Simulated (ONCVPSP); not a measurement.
# Pseudopotential generation for tantalum: ONCV, LDA (Perdew-Wang 92)

Do these settings give a usable potential? It is generated, then checked for transferability, scattering, ghosts and hardness.

Program: ONCVPSP 4.0.1.1 (patched build). Reference atom: LDA (Perdew-Wang 92), scalar-relativistic, spherical and spin-unpolarised. All values are calculated.

## (1) Starting point

The settings as typed:

```
element                 : tantalum (Ta, Z = 73)
type                    : optimised norm-conserving Vanderbilt (ONCV)
frozen core             : [Kr] 4d10 4f14
valence charge          : 13
reference configuration : 5s2 5p6 5d3 6s1.75 (charge +0.25)
partial waves           : 5s+6s: rc 2.05 bohr, ncon 4, nbas 8, qcut 5.2 1/bohr, 2 projectors; 5p: rc 1.40 bohr, ncon 4, nbas 7, qcut 4.8 1/bohr, 2 projectors, debl 3.7 Ha; 5d: rc 2.10 bohr, ncon 4, nbas 8, qcut 4.2 1/bohr, 2 projectors, debl 3.7 Ha
local potential         : polynomial inside 1.25 bohr (lpopt 4, dvloc0 -1 Ha)
core correction         : Teter function, fcfact 2.5, rcfact 1.35
```

The nodes and maxima of the atom's own shells, from an earlier all-electron run, set the scale for the radii.

All-electron outer shells of the reference configuration (LDA (PZ), scalar-relativistic, ld1.x):

```json
{"shell": "5s", "level (eV)": "-74.89", "outermost node (bohr)": "0.54", "outermost maximum (bohr)": "0.98"}
{"shell": "5p", "level (eV)": "-41.26", "outermost node (bohr)": "0.58", "outermost maximum (bohr)": "1.13"}
{"shell": "4f", "level (eV)": "-26.63", "outermost node (bohr)": "–", "outermost maximum (bohr)": "0.44"}
{"shell": "6s", "level (eV)": "-7.12", "outermost node (bohr)": "1.32", "outermost maximum (bohr)": "2.71"}
{"shell": "5d", "level (eV)": "-5.43", "outermost node (bohr)": "0.65", "outermost maximum (bohr)": "1.58"}
{"shell": "6p", "level (eV)": "-2.72", "outermost node (bohr)": "1.59", "outermost maximum (bohr)": "3.75"}
```

## (2) Generation

The input, Ta.dat:

```
# ATOM AND REFERENCE CONFIGURATION
# atsym  z   nc   nv     iexc    psfile
  Ta 73.00   10    4  -001012      upf
#
#   n    l    f
    1    0    2.00
    2    0    2.00
    2    1    6.00
    3    0    2.00
    3    1    6.00
    3    2   10.00
    4    0    2.00
    4    1    6.00
    4    2   10.00
    4    3   14.00
    5    0    2.00
    5    1    6.00
    5    2    3.00
    6    0    1.75
#
# PSEUDOPOTENTIAL AND OPTIMIZATION
# lmax
    2
#
#   l,   rc,      ep,       ncon, nbas, qcut
    0    2.05    0.00    4    8    5.20
    1    1.40    0.00    4    7    4.80
    2    2.10    0.00    4    8    4.20
#
# LOCAL POTENTIAL
# lloc, lpopt,  rc(5),   dvloc0
    4    4    1.25   -1.00
#
# VANDERBILT-KLEINMAN-BYLANDER PROJECTORs
# l, nproj, debl
    0    2    3.10
    1    2    3.70
    2    2    3.70
#
# MODEL CORE CHARGE
# icmod, fcfact, rcfact
    3    2.50    1.35
#
# LOG DERIVATIVE ANALYSIS
# epsh1, epsh2, depsh
   -4.00    5.00    0.02
#
# OUTPUT GRID
# rlmax, drl
    6.00    0.01
#
# TEST CONFIGURATIONS
# ncnf
    4
# nvcnf
#   n    l    f
    4
    5    0    2.00
    5    1    6.00
    5    2    3.00
    6    0    2.00
#
    4
    5    0    2.00
    5    1    6.00
    5    2    3.00
    6    0    1.00
#
    4
    5    0    2.00
    5    1    6.00
    5    2    3.00
    6    0    0.00
#
    4
    5    0    1.00
    5    1    6.00
    5    2    3.00
    6    0    2.00
#
```

The run is started by

```sh
$ oncvpsp.x < Ta.dat > Ta.out
```

What the program wrote to Ta.out (without the consistency checks and plot data):

```text
ONCVPSP  (Optimized Norm-Conservinng Vanderbilt PSeudopotential)
scalar-relativistic version 4.0.1.1, modified

#   n    l    f        energy (Ha)
    1    0    2.00    -2.4738332E+03
    2    0    2.00    -4.2512456E+02
    2    1    6.00    -3.7269513E+02
    3    0    2.00    -9.7417359E+01
    3    1    6.00    -8.1826205E+01
    3    2   10.00    -6.3604357E+01
    4    0    2.00    -1.9886611E+01
    4    1    6.00    -1.4769912E+01
    4    2   10.00    -8.2208825E+00
    4    3   14.00    -9.7862759E-01
    5    0    2.00    -2.7523410E+00
    5    1    6.00    -1.5165590E+00
    5    2    3.00    -1.9933369E-01
    6    0    1.75    -2.6138994E-01

Reference configufation results
  iterations    28
  all-electron total energy (Ha)   -1.55952858D+04

Begin loop to  construct optimized pseudo wave functions
and semi-local pseudopoentials for all angular momenta

Calculating optimized projector #   1

 for l=   0

    Fraction of norm inside rc  0.983725
    Optimizing pswf for qcut=   5.21 a_B^-1,  ecut=  13.55 Ha
    Residual kinetic energy error=  1.74D-05 Ha

    Energy error per electron        Cutoff
         Ha          eV             Ha
         0.01000     0.27211        4.52
         0.00100     0.02721        5.98
         0.00010     0.00272       11.11
         0.00001     0.00027       20.14

Calculating optimized projector #   2

 for l=   0

    Fraction of norm inside rc  0.122486
    Optimizing pswf for qcut=   5.21 a_B^-1,  ecut=  13.55 Ha
    Residual kinetic energy error=  7.40D-05 Ha

    Energy error per electron        Cutoff
         Ha          eV             Ha
         0.01000     0.27211        3.83
         0.00100     0.02721        8.78
         0.00010     0.00272       13.23
         0.00001     0.00027       45.19

   Wellstate for l =  1  n =  7
     eigenvalue =   2.1834
     asymptotic potential =   2.6834
     half-point radius =  3.1290

Calculating optimized projector #   1

 for l=   1

    Fraction of norm inside rc  0.645688
    Optimizing pswf for qcut=   4.79 a_B^-1,  ecut=  11.48 Ha
    Residual kinetic energy error=  1.36D-02 Ha

    Energy error per electron        Cutoff
         Ha          eV             Ha
         0.01000     0.27211       15.08
         0.00100     0.02721       65.07
         0.00010     0.00272       77.69
         0.00001     0.00027      107.59

Calculating optimized projector #   2

 for l=   1

    Fraction of norm inside rc  0.062034
    Optimizing pswf for qcut=   4.79 a_B^-1,  ecut=  11.48 Ha
    Residual kinetic energy error=  7.99D-03 Ha

    Energy error per electron        Cutoff
         Ha          eV             Ha
         0.01000     0.27211        9.51
         0.00100     0.02721       33.25
         0.00010     0.00272       68.58
         0.00001     0.00027       81.67

   Wellstate for l =  2  n =  8
     eigenvalue =   3.5007
     asymptotic potential =   4.0007
     half-point radius =  4.0779

Calculating optimized projector #   1

 for l=   2

    Fraction of norm inside rc  0.546129
    Optimizing pswf for qcut=   4.21 a_B^-1,  ecut=   8.84 Ha
    Residual kinetic energy error=  6.92D-03 Ha

    Energy error per electron        Cutoff
         Ha          eV             Ha
         0.01000     0.27211        8.41
         0.00100     0.02721       26.63
         0.00010     0.00272       51.14
         0.00001     0.00027       59.58

Calculating optimized projector #   2

 for l=   2

    Fraction of norm inside rc  0.131316
    Optimizing pswf for qcut=   4.21 a_B^-1,  ecut=   8.84 Ha
    Residual kinetic energy error=  5.37D-02 Ha

    Energy error per electron        Cutoff
         Ha          eV             Ha
         0.01000     0.27211       11.35
         0.00100     0.02721       23.93
         0.00010     0.00272       60.94
         0.00001     0.00027       69.75

Construct Vanderbilt / Kleinmman-Bylander projectors

B matrix Hermiticity error, ll=   0
   1   2    3.1649E-04

  Orthonormal projector coefficients  6.8052E+00  1.6106E+00

B matrix Hermiticity error, ll=   1
   1   2   -5.4221E-04

  Orthonormal projector coefficients  9.1424E+00  3.2444E+00

B matrix Hermiticity error, ll=   2
   1   2    2.3305E-04

  Orthonormal projector coefficients  4.2240E+00 -4.1098E+00

Model core correction analysis
  based on d2Exc/dn_idn_j

d2excae - all-electron derivatives

   -2.521143D-02   -2.238873D-02   -9.805193D-03   -2.001786D-03
   -2.238872D-02   -2.260271D-02   -1.315279D-02   -3.456697D-03
   -9.805203D-03   -1.315274D-02   -1.709168D-02   -1.416011D-02
   -2.001763D-03   -3.456508D-03   -1.415742D-02   -2.344561D-02

d2excps - pseudofunction derivatives with no core correction

   -5.463240D-02   -3.399977D-02   -1.154196D-02   -4.550249D-03
   -3.400165D-02   -3.256317D-02   -1.630953D-02   -4.269683D-03
   -1.154224D-02   -1.630968D-02   -1.908452D-02   -1.449763D-02
   -4.551207D-03   -4.269532D-03   -1.449494D-02   -2.386380D-02

rms 2nd derivative error    8.941253E-03

rmatch, rhocmatch    1.0010    7.9260

Teter function model core charge with specified parameters

d2excps - pseudofunction derivatives with core correction

   -3.628291D-02   -2.627262D-02   -1.006645D-02   -3.079110D-03
   -2.627268D-02   -2.738007D-02   -1.493213D-02   -3.787377D-03
   -1.006643D-02   -1.493211D-02   -1.856708D-02   -1.442308D-02
   -3.079155D-03   -3.787188D-03   -1.442038D-02   -2.373135D-02

rms 2nd derivative error    3.418479E-03

Pseudoatom total energy  -58.748018

Diagnostic tests using Vanderbilt-Kleinman-Bylander pseudopotentials
  1 or more projectors used as specified by nproj input data

   l    rcore       rmatch      e in        delta e   norm test  slope test

   0   2.0520621   2.1143672  -2.7523410   0.0000018   1.0002059   1.0001873
   0   2.0520621   2.1143672  -0.2613899   0.0000013   1.0000276   1.0000219

   1   1.4077247   1.4504662  -1.5165590  -0.0000151   1.0001453   1.0001724
   1   1.4077247   1.4504662   2.1834410   0.0000316   1.0005653   1.0005653

   2   2.1017566   2.1655705  -0.1993337  -0.0000005   1.0000376   1.0000379
   2   2.1017566   2.1655705   3.5006663   0.0000679   1.0001376   1.0001376

 Testing for bound ghosts
   n   l    E NL Schr. Eq   E Basis Diag.   E Cutoff

   1   0       -2.752339       -2.752337     63.06
   2   0       -0.261389       -0.246194     63.06

   2   1       -1.516574       -1.516188    112.12

   3   2       -0.199334       -0.196197     77.89

 Testing for highly-localized positive-energy ghosts
       l    <radius>/rc     E Basis Diag.   E Cutoff

Test configuration 0

   n   l     f        eae           eps        diff
   1   0  2.0000-2473.83316477
   2   0  2.0000 -425.12455685
   2   1  6.0000 -372.69513176
   3   0  2.0000  -97.41735882
   3   1  6.0000  -81.82620465
   3   2 10.0000  -63.60435722
   4   0  2.0000  -19.88661109
   4   1  6.0000  -14.76991191
   4   2 10.0000   -8.22088254
   4   3 14.0000   -0.97862759
   5   0  2.0000   -2.75234095   -2.75233912    1.84D-06
   5   1  6.0000   -1.51655900   -1.51657406   -1.51D-05
   5   2  3.0000   -0.19933369   -0.19933415   -4.60D-07
   6   0  1.7500   -0.26138994   -0.26138861    1.34D-06

    Total energies and differences
      AE_ref= -1.55952858D+04  AE_tst= -1.55952858D+04  dif=  0.00D+00
      PS_ref= -5.87480178D+01  PS_tst= -5.87480178D+01  dif= -2.49D-13
      PSP excitation error=  2.49D-13

Test configuration 1

   n   l     f        eae           eps        diff
   1   0  2.0000-2473.77031256
   2   0  2.0000 -425.06208905
   2   1  6.0000 -372.63264963
   3   0  2.0000  -97.35483788
   3   1  6.0000  -81.76368361
   3   2 10.0000  -63.54186609
   4   0  2.0000  -19.82407657
   4   1  6.0000  -14.70738333
   4   2 10.0000   -8.15837441
   4   3 14.0000   -0.91612882
   5   0  2.0000   -2.68982487   -2.68929098    5.34D-04
   5   1  6.0000   -1.45389064   -1.45375494    1.36D-04
   5   2  3.0000   -0.13900802   -0.13902235   -1.43D-05
   6   0  2.0000   -0.20626629   -0.20626105    5.24D-06

    Total energies and differences
      AE_ref= -1.55952858D+04  AE_tst= -1.55953442D+04  dif= -5.84D-02
      PS_ref= -5.87480178D+01  PS_tst= -5.88064309D+01  dif= -5.84D-02
      PSP excitation error=  2.09D-05

Test configuration 2

   n   l     f        eae           eps        diff
   1   0  2.0000-2474.04028140
   2   0  2.0000 -425.33030804
   2   1  6.0000 -372.90093880
   3   0  2.0000  -97.62313853
   3   1  6.0000  -82.03198611
   3   2 10.0000  -63.81005602
   4   0  2.0000  -20.09243828
   4   1  6.0000  -14.97572689
   4   2 10.0000   -8.42663470
   4   3 14.0000   -1.18428729
   5   0  2.0000   -2.95784342   -2.95997865   -2.14D-03
   5   1  6.0000   -1.72213146   -1.72281199   -6.81D-04
   5   2  3.0000   -0.39533187   -0.39530378    2.81D-05
   6   0  1.0000   -0.43753262   -0.43757183   -3.92D-05

    Total energies and differences
      AE_ref= -1.55952858D+04  AE_tst= -1.55950247D+04  dif=  2.61D-01
      PS_ref= -5.87480178D+01  PS_tst= -5.84868216D+01  dif=  2.61D-01
      PSP excitation error= -9.86D-05

Test configuration 3

   n   l     f        eae           eps        diff
   1   0  2.0000-2474.35260788
   2   0  2.0000 -425.64023169
   2   1  6.0000 -373.21097073
   3   0  2.0000  -97.93277729
   3   1  6.0000  -82.34163088
   3   2 10.0000  -64.11960479
   4   0  2.0000  -20.40215602
   4   1  6.0000  -15.28544159
   4   2 10.0000   -8.73625985
   4   3 14.0000   -1.49362762
   5   0  2.0000   -3.26645362   -3.27292796   -6.47D-03
   5   1  6.0000   -2.02985650   -2.03203895   -2.18D-03
   5   2  3.0000   -0.68465087   -0.68465164   -7.70D-07

    Total energies and differences
      AE_ref= -1.55952858D+04  AE_tst= -1.55944624D+04  dif=  8.23D-01
      PS_ref= -5.87480178D+01  PS_tst= -5.79242494D+01  dif=  8.24D-01
      PSP excitation error= -3.76D-04

Test configuration 4

   n   l     f        eae           eps        diff
   1   0  2.0000-2474.32412934
   2   0  2.0000 -425.59628948
   2   1  6.0000 -373.16814545
   3   0  2.0000  -97.87754137
   3   1  6.0000  -82.28656303
   3   2 10.0000  -64.06521484
   4   0  2.0000  -20.35040076
   4   1  6.0000  -15.23442450
   4   2 10.0000   -8.68502710
   4   3 14.0000   -1.43389185
   5   0  1.0000   -3.16969201   -3.22938576   -5.97D-02
   5   1  6.0000   -1.90680204   -1.92793862   -2.11D-02
   5   2  3.0000   -0.50413039   -0.50386173    2.69D-04
   6   0  2.0000   -0.48455443   -0.48806000   -3.51D-03

    Total energies and differences
      AE_ref= -1.55952858D+04  AE_tst= -1.55924243D+04  dif=  2.86D+00
      PS_ref= -5.87480178D+01  PS_tst= -5.58557210D+01  dif=  2.89D+00
      PSP excitation error= -3.08D-02
```

It took 5.5 s on 1 thread of Neoverse-V1, shared host.

All-electron and pseudo partial waves u(r) = r·R(r), from the program's wave files:

| r (bohr) | 5s AE | 5s PS | 5p AE | 5p PS |
| --- | --- | --- | --- | --- |
| 0.105 | 0.1735 | 0.1801 | 0.1996 | 0.0172 |
| 0.210 | 0.1595 | 0.3536 | 0.1420 | 0.0710 |
| 0.315 | -0.5215 | 0.5141 | -0.4111 | 0.1632 |
| 0.420 | -0.5312 | 0.6561 | -0.5003 | 0.2849 |
| 0.525 | -0.0890 | 0.7749 | -0.2187 | 0.4180 |
| 0.630 | 0.4181 | 0.8671 | 0.1725 | 0.5471 |
| 0.735 | 0.8055 | 0.9303 | 0.5226 | 0.6689 |
| 0.840 | 1.0342 | 0.9638 | 0.7777 | 0.7862 |
| 0.945 | 1.1259 | 0.9682 | 0.9336 | 0.8938 |
| 1.050 | 1.1197 | 0.9459 | 1.0064 | 0.9729 |
| 1.155 | 1.0520 | 0.9007 | 1.0172 | 1.0037 |
| 1.260 | 0.9510 | 0.8374 | 0.9852 | 0.9830 |
| 1.365 | 0.8363 | 0.7611 | 0.9262 | 0.9261 |
| 1.470 | 0.7207 | 0.6769 | 0.8521 | 0.8520 |
| 1.575 | 0.6115 | 0.5897 | 0.7711 | 0.7710 |
| 1.680 | 0.5126 | 0.5039 | 0.6891 | 0.6890 |
| 1.785 | 0.4256 | 0.4231 | 0.6098 | 0.6097 |
| 1.890 | 0.3506 | 0.3502 | 0.5353 | 0.5353 |
| 1.995 | 0.2871 | 0.2870 | 0.4670 | 0.4669 |
| 2.100 | 0.2339 | 0.2338 | 0.4052 | 0.4052 |
| 2.205 | 0.1897 | 0.1896 | 0.3501 | 0.3501 |
| 2.310 | 0.1533 | 0.1533 | 0.3014 | 0.3014 |
| 2.415 | 0.1235 | 0.1235 | 0.2587 | 0.2587 |
| 2.520 | 0.0993 | 0.0993 | 0.2215 | 0.2215 |
| 2.625 | 0.0796 | 0.0796 | 0.1892 | 0.1892 |
| 2.730 | 0.0637 | 0.0637 | 0.1613 | 0.1613 |

Densities times 4π (e/bohr³); a dash where the program caps the true core:

```csv
r (bohr),pseudo valence,true core,model core
0.105,6.595,–,19.44
0.315,7.428,–,16.67
0.525,8.636,–,12.21
0.735,8.736,–,7.553
0.945,8.158,11.43,3.879
1.155,6.549,3.121,1.604
1.365,4.2,1.003,0.5061
1.575,2.416,0.3583,0.1091
1.785,1.361,0.1371,0.01183
1.995,0.8107,0.05505,6.356e-05
2.205,0.5211,0.02293,0.000397
2.415,0.3565,0.009848,0.000223
2.625,0.2548,0.004334,1.097e-05
```

## (3) Transferability, from the output's test configurations

The tests as a table, with energies relative to 5s2 5p6 5d3 6s1.75.

| valence configuration | charge | ΔE all-electron (eV) | error AE − PS (meV) |
| --- | --- | --- | --- |
| 5s2 5p6 5d3 6s2 | 0 | -1.589 | +0.6 |
| 5s2 5p6 5d3 6s1 | +1 | 7.105 | -2.7 |
| 5s2 5p6 5d3 6s0 | +2 | 22.406 | -10 |
| 5s1 5p6 5d3 6s2 | +1 | 77.865 | -838 |

## (4) Does it scatter like the atom?

Taken from the files of the generation run. The phase is arctan(r·R′/R) of the radial function R, unwrapped, with energies in Ha. A pole is an energy at which the radial function vanishes at the test radius. The pseudo phase is shifted by a multiple of π to meet the all-electron one at the reference energy. Levels narrower than the energy grid can be missing from the poles. The last column is the largest difference on the grid between −0.5 and +0.5 Ha.

| channel | radius (bohr) | reference (Ha) | poles AE | poles PS | window around the reference with phases within 0.05 rad (Ha) | largest difference near zero (rad) |
| --- | --- | --- | --- | --- | --- | --- |
| s | 2.08 | -0.26 | -2.63, 3.27 | -2.63, 2.95 | below 3.4 | 0.002 |
| p | 1.42 | -1.52 | 0.97 | 0.97 | the whole range | 0.000 |
| d | 2.13 | -0.20 | 0.66 | 0.66 | the whole range | 0.000 |

Phases (rad) along the scan:

```
E (Ha)    s AE    s PS    d AE    d PS
 -3.98   1.291   1.291   1.360   1.360
 -3.50   1.214   1.213   1.340   1.341
 -3.02   0.694   0.693   1.315   1.315
 -2.54  -1.641  -1.641   1.278   1.279
 -2.06  -1.801  -1.801   1.223   1.224
 -1.58  -1.901  -1.901   1.125   1.126
 -1.10  -2.032  -2.032   0.897   0.898
 -0.62  -2.281  -2.281   0.058   0.059
 -0.14  -2.889  -2.889  -1.121  -1.121
  0.34  -3.809  -3.811  -1.463  -1.463
  0.82  -4.265  -4.268  -1.614  -1.613
  1.30  -4.457  -4.461  -1.732  -1.731
  1.78  -4.558  -4.565  -1.886  -1.884
  2.26  -4.623  -4.634  -2.223  -2.219
  2.74  -4.670  -4.689  -3.305  -3.300
  3.22  -4.709  -4.746  -4.172  -4.172
  3.70  -4.744  -4.845  -4.427  -4.427
  4.18  -4.779  -6.307  -4.538  -4.538
  4.66  -4.819  -7.746  -4.602  -4.601
```

## (5) Convergence and ghost test

Read off the output, the cutoffs (Ha) at which the residual kinetic energy of the hardest occupied pseudo-wave falls to 1 and 0.1 mHa per electron: 65 Ha and 78 Ha.

The program's own ghost test: no bound ghost flagged; no localised positive-energy state flagged.

Cutoff (Ha) at which the first wave of each channel reaches a given error (Ha per electron):

```
  error     s      p     d
1.0e-02   4.5   15.1   8.4
3.2e-03   5.2   51.1  10.3
1.0e-03   6.0   65.1  26.6
3.2e-04   9.0   72.3  45.9
1.0e-04  11.1   77.7  51.1
3.2e-05  12.7   85.7  54.8
1.0e-05  20.1  107.6  59.6
```

## (6) Results

| quantity | value |
| --- | --- |
| cutoffs for 1 and 0.1 mHa per electron, occupied waves | 65 Ha and 78 Ha |
| bound ghosts | none found |
| GHOST(+) flags | none at low energy |
| largest test error (AE − PS) | -838 meV, for 5s1 5p6 5d3 6s2 |
| largest phase difference near zero energy, channels read | 0.002 rad |
| rms error of d²Exc/dn², without and with the model core | 8.94 and 3.42 mHa |

The worst unpolarised test, 5s1 5p6 5d3 6s2, is off by 838 meV on 77.9 eV; by total energies transferability rates as poor. That test lies far up in energy; among those under 40 eV, nearer to bonding, the largest error is 10 meV. The potential is very hard: the looser tolerance needs 65 Ha. At the looser tolerance the 5p wave is the slowest; 5d needs 27 Ha. It is free of bound ghosts as far as tested. Near zero energy the phases of the channels with partial waves agree within 0.002 rad. All of this concerns the isolated atom, not yet a solid.
